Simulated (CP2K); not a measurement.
# BSiNH4S (SMILES SB1N[SiH2]1) at AM1

Aim: the energy change on altering one bond length of BSiNH4S at AM1, from 2 runs. 

The results are computed with CP2K 2026.2.

3 further runs of the same task are left out: 2 that didn't finish, 1 set aside as unsound or not needed.

## Step 1: The system as given

BSiNH4S has 8 atoms, charge 0, and is taken as a singlet. As SMILES, `SB1N[SiH2]1`. Geometry: relaxed at GFN2-xTB. This is one conformer, not always the lowest.

Bond lengths: S1–B2 1.792 Å, B2–N3 1.382 Å, B2–Si4 1.913 Å, N3–Si4 1.779 Å, S1–H5 1.330 Å, N3–H6 1.006 Å, Si4–H7 1.463 Å, Si4–H8 1.463 Å. Some angles: S1–B2–N3 134.5°, S1–B2–Si4 162.5°, N3–B2–Si4 63.0°, B2–N3–Si4 73.3°, B2–Si4–N3 43.8°, B2–S1–H5 97.5°, B2–N3–H6 140.9°, Si4–N3–H6 145.8°, B2–Si4–H7 124.9°, B2–Si4–H8 124.8°.

## Step 2: The energy at AM1

mol.inp reads:

```
&FORCE_EVAL
   METHOD QS
   &DFT
      &QS
         METHOD AM1
         EPS_DEFAULT 1.0E-10
         &SE
            &COULOMB
               CUTOFF [angstrom] 50
               RC_RANGE [angstrom] 0
            &END COULOMB
            &EXCHANGE
               CUTOFF [angstrom] 50
               RC_RANGE [angstrom] 0
            &END EXCHANGE
         &END SE
      &END QS
      &POISSON
         PERIODIC NONE
         POISSON_SOLVER ANALYTIC
      &END POISSON
      &SCF
         SCF_GUESS ATOMIC
         EPS_SCF 1.0E-07
         MAX_SCF 80
         ADDED_MOS 4
         &DIAGONALIZATION
            ALGORITHM STANDARD
         &END DIAGONALIZATION
         &MIXING
            METHOD DIRECT_P_MIXING
            ALPHA 0.4
         &END MIXING
      &END SCF
      &PRINT
         &MOMENTS
            PERIODIC F
            REFERENCE COM
            MAX_MOMENT 1
         &END MOMENTS
         &MO ON
            ENERGIES T
            OCCUPATION_NUMBERS T
            NDIGITS 6
            &EACH
               QS_SCF 0
            &END EACH
            ADD_LAST NUMERIC
         &END MO
         &HIRSHFELD OFF
         &END HIRSHFELD
      &END PRINT
   &END DFT
   &SUBSYS
      &CELL
         ABC 14.8 16.7 15
         PERIODIC NONE
      &END CELL
      &COORD
         S      0.111640     2.391200    -0.603860
         B      0.052400     0.660210    -0.143690
         N      0.733090    -0.123310     0.768650
         Si    -0.420750    -1.191290    -0.063710
         H     -0.837550     2.356930    -1.535130
         H      1.454930    -0.060600     1.466860
         H     -1.372910    -1.770630     0.883240
         H      0.279140    -2.262520    -0.772370
      &END COORD
      &TOPOLOGY
         &CENTER_COORDINATES
         &END CENTER_COORDINATES
      &END TOPOLOGY
   &END SUBSYS
&END FORCE_EVAL

&GLOBAL
   PROJECT_NAME mol
   RUN_TYPE ENERGY
   PRINT_LEVEL MEDIUM
&END GLOBAL
```

Started as:

```console
OMP_NUM_THREADS=1 cp2k.psmp -i mol.inp -o mol.out
```

Standard output:

```text
CP2K| version string:                                       CP2K version 2026.2
[...]
 GLOBAL| Method name                                                        CP2K
[...]
 GLOBAL| Run type                                                         ENERGY
[...]
                             - Atoms:                                          8
[...]
                             - Spherical basis functions:                     20
[...]
 Number of electrons:                                                         22
[...]
     1 P_Mix/Diag. 0.40E+00    0.0     0.66119410       -17.7242940999 -1.77E+01
[...]
    25 DIIS/Diag.  0.44E-07    0.0     0.00000003       -22.4207572889 -1.07E-14
  *** SCF run converged in    25 steps ***
  Core-core repulsion energy [eV]:                           1093.75430451241141
  Core Hamiltonian energy [eV]:                              -950.66757581746458
  Two-electron integral energy [eV]:                        -1506.37312327513609
  Electronic energy [eV]:                                   -1703.85413745503251
  Total energy [eV]:                                         -610.09983294262133
  Atomic reference energy [eV]:                               609.84633956963364
  Heat of formation [kcal/mol]:                                -5.84569651600439
[...]
 SE_DIPOLE| Moment [Debye]          0.80536232       1.22783650       0.43401828
 SE_DIPOLE| Derivative [a.u.]       0.00000000       0.00000000       0.00000000
 ENERGY| Total FORCE_EVAL ( QS ) energy [hartree]            -22.420757288888275
[...]
```

Wall time 0.97 s (1 thread of Intel Xeon Platinum 8488C (Sapphire Rapids), shared host); peak memory 0.18 GiB.

## Step 3: The distorted shape, same level

qs.inp reads:

```
&GLOBAL
  PROJECT_NAME qs
  RUN_TYPE ENERGY
  PRINT_LEVEL MEDIUM
&END GLOBAL
&FORCE_EVAL
  METHOD QS
  &DFT
    CHARGE 0
    MULTIPLICITY 1
    &QS
      METHOD AM1
      EPS_DEFAULT 1.0E-10
      &SE
        &COULOMB
          CUTOFF [angstrom] 50
          RC_RANGE [angstrom] 0
        &END COULOMB
        &EXCHANGE
          CUTOFF [angstrom] 50
          RC_RANGE [angstrom] 0
        &END EXCHANGE
      &END SE
    &END QS
    ! no periodic images
    &POISSON
      PERIODIC NONE
      POISSON_SOLVER ANALYTIC
    &END POISSON
    ! SCF settings
    &SCF
      SCF_GUESS ATOMIC
      EPS_SCF 1.0E-07
      MAX_SCF 80
      ADDED_MOS 4
      &DIAGONALIZATION
        ALGORITHM STANDARD
      &END DIAGONALIZATION
      &MIXING
        METHOD DIRECT_P_MIXING
        ALPHA 0.4
      &END MIXING
    &END SCF
    ! extra output
    &PRINT
      &MOMENTS
        PERIODIC F
        REFERENCE COM
        MAX_MOMENT 1
      &END MOMENTS
      &MO ON
        ENERGIES T
        OCCUPATION_NUMBERS T
        NDIGITS 6
        &EACH
          QS_SCF 0
        &END EACH
        ADD_LAST NUMERIC
      &END MO
      &HIRSHFELD OFF
      &END HIRSHFELD
    &END PRINT
  &END DFT
  &SUBSYS
    &CELL
      ABC [angstrom] 15 16.7 15.1
      PERIODIC NONE
    &END CELL
    &COORD
      S     -0.032752     2.378656    -0.743525
      B     -0.091992     0.647666    -0.283355
      N      0.588698    -0.135854     0.628985
      Si    -0.565142    -1.203834    -0.203375
      H     -0.981942     2.344386    -1.674795
      H      1.454930    -0.060600     1.466860
      H     -1.517302    -1.783174     0.743575
      H      0.134748    -2.275064    -0.912035
    &END COORD
    &TOPOLOGY
      &CENTER_COORDINATES
      &END CENTER_COORDINATES
    &END TOPOLOGY
  &END SUBSYS
&END FORCE_EVAL
```

Started as:

```console
OMP_NUM_THREADS=1 cp2k.psmp qs.inp > qs.out
```

Standard output:

```text
CP2K| version string:                                       CP2K version 2026.2
[...]
 GLOBAL| Method name                                                        CP2K
[...]
 GLOBAL| Run type                                                         ENERGY
[...]
                             - Atoms:                                          8
[...]
                             - Spherical basis functions:                     20
[...]
 Number of electrons:                                                         22
[...]
     1 P_Mix/Diag. 0.40E+00    0.0     0.65822904       -17.8099183076 -1.78E+01
[...]
    19 DIIS/Diag.  0.29E-07    0.0     0.00000009       -22.3889362511 -2.52E-13
  *** SCF run converged in    19 steps ***
  Core-core repulsion energy [eV]:                           1083.87470963992723
  Core Hamiltonian energy [eV]:                              -948.80205345793854
  Two-electron integral energy [eV]:                        -1488.61318930399148
  Electronic energy [eV]:                                   -1693.10864810993417
  Total energy [eV]:                                         -609.23393847000705
  Atomic reference energy [eV]:                               609.84633956963364
  Heat of formation [kcal/mol]:                                14.12230596915434
[...]
 SE_DIPOLE| Moment [Debye]          0.61417612       1.26446784       0.23322921
 SE_DIPOLE| Derivative [a.u.]       0.00000000       0.00000000       0.00000000
 ENERGY| Total FORCE_EVAL ( QS ) energy [hartree]            -22.388936251149850
[...]
```

It took 0.92 s on 1 thread of Intel Xeon Platinum 8488C (Sapphire Rapids), shared host; peak memory 0.18 GiB.

## Step 4: Summary of results

At AM1:

```
                                                         quantity          value
                                        first shape: total energy   -22.42076 Eh
                                       first shape: dipole moment         1.53 D
                                         first shape: HOMO energy       -9.28 eV
                                         first shape: LUMO energy       -0.71 eV
                                       first shape: HOMO–LUMO gap        8.58 eV
                                   first shape: heat of formation  -5.8 kcal/mol
                                    distorted shape: total energy   -22.38894 Eh
                                   distorted shape: dipole moment         1.42 D
                                     distorted shape: HOMO energy       -9.19 eV
                                     distorted shape: LUMO energy       -0.70 eV
                                   distorted shape: HOMO–LUMO gap        8.49 eV
                               distorted shape: heat of formation  14.1 kcal/mol
energy change with the N3–H6 bond stretched from 1.006 to 1.207 Å       0.866 eV
```

With the N3–H6 bond stretched from 1.006 to 1.207 Å the energy rises by 0.87 eV (20.0 kcal/mol). The first shape isn't relaxed at this level, so the change isn't measured from a minimum.
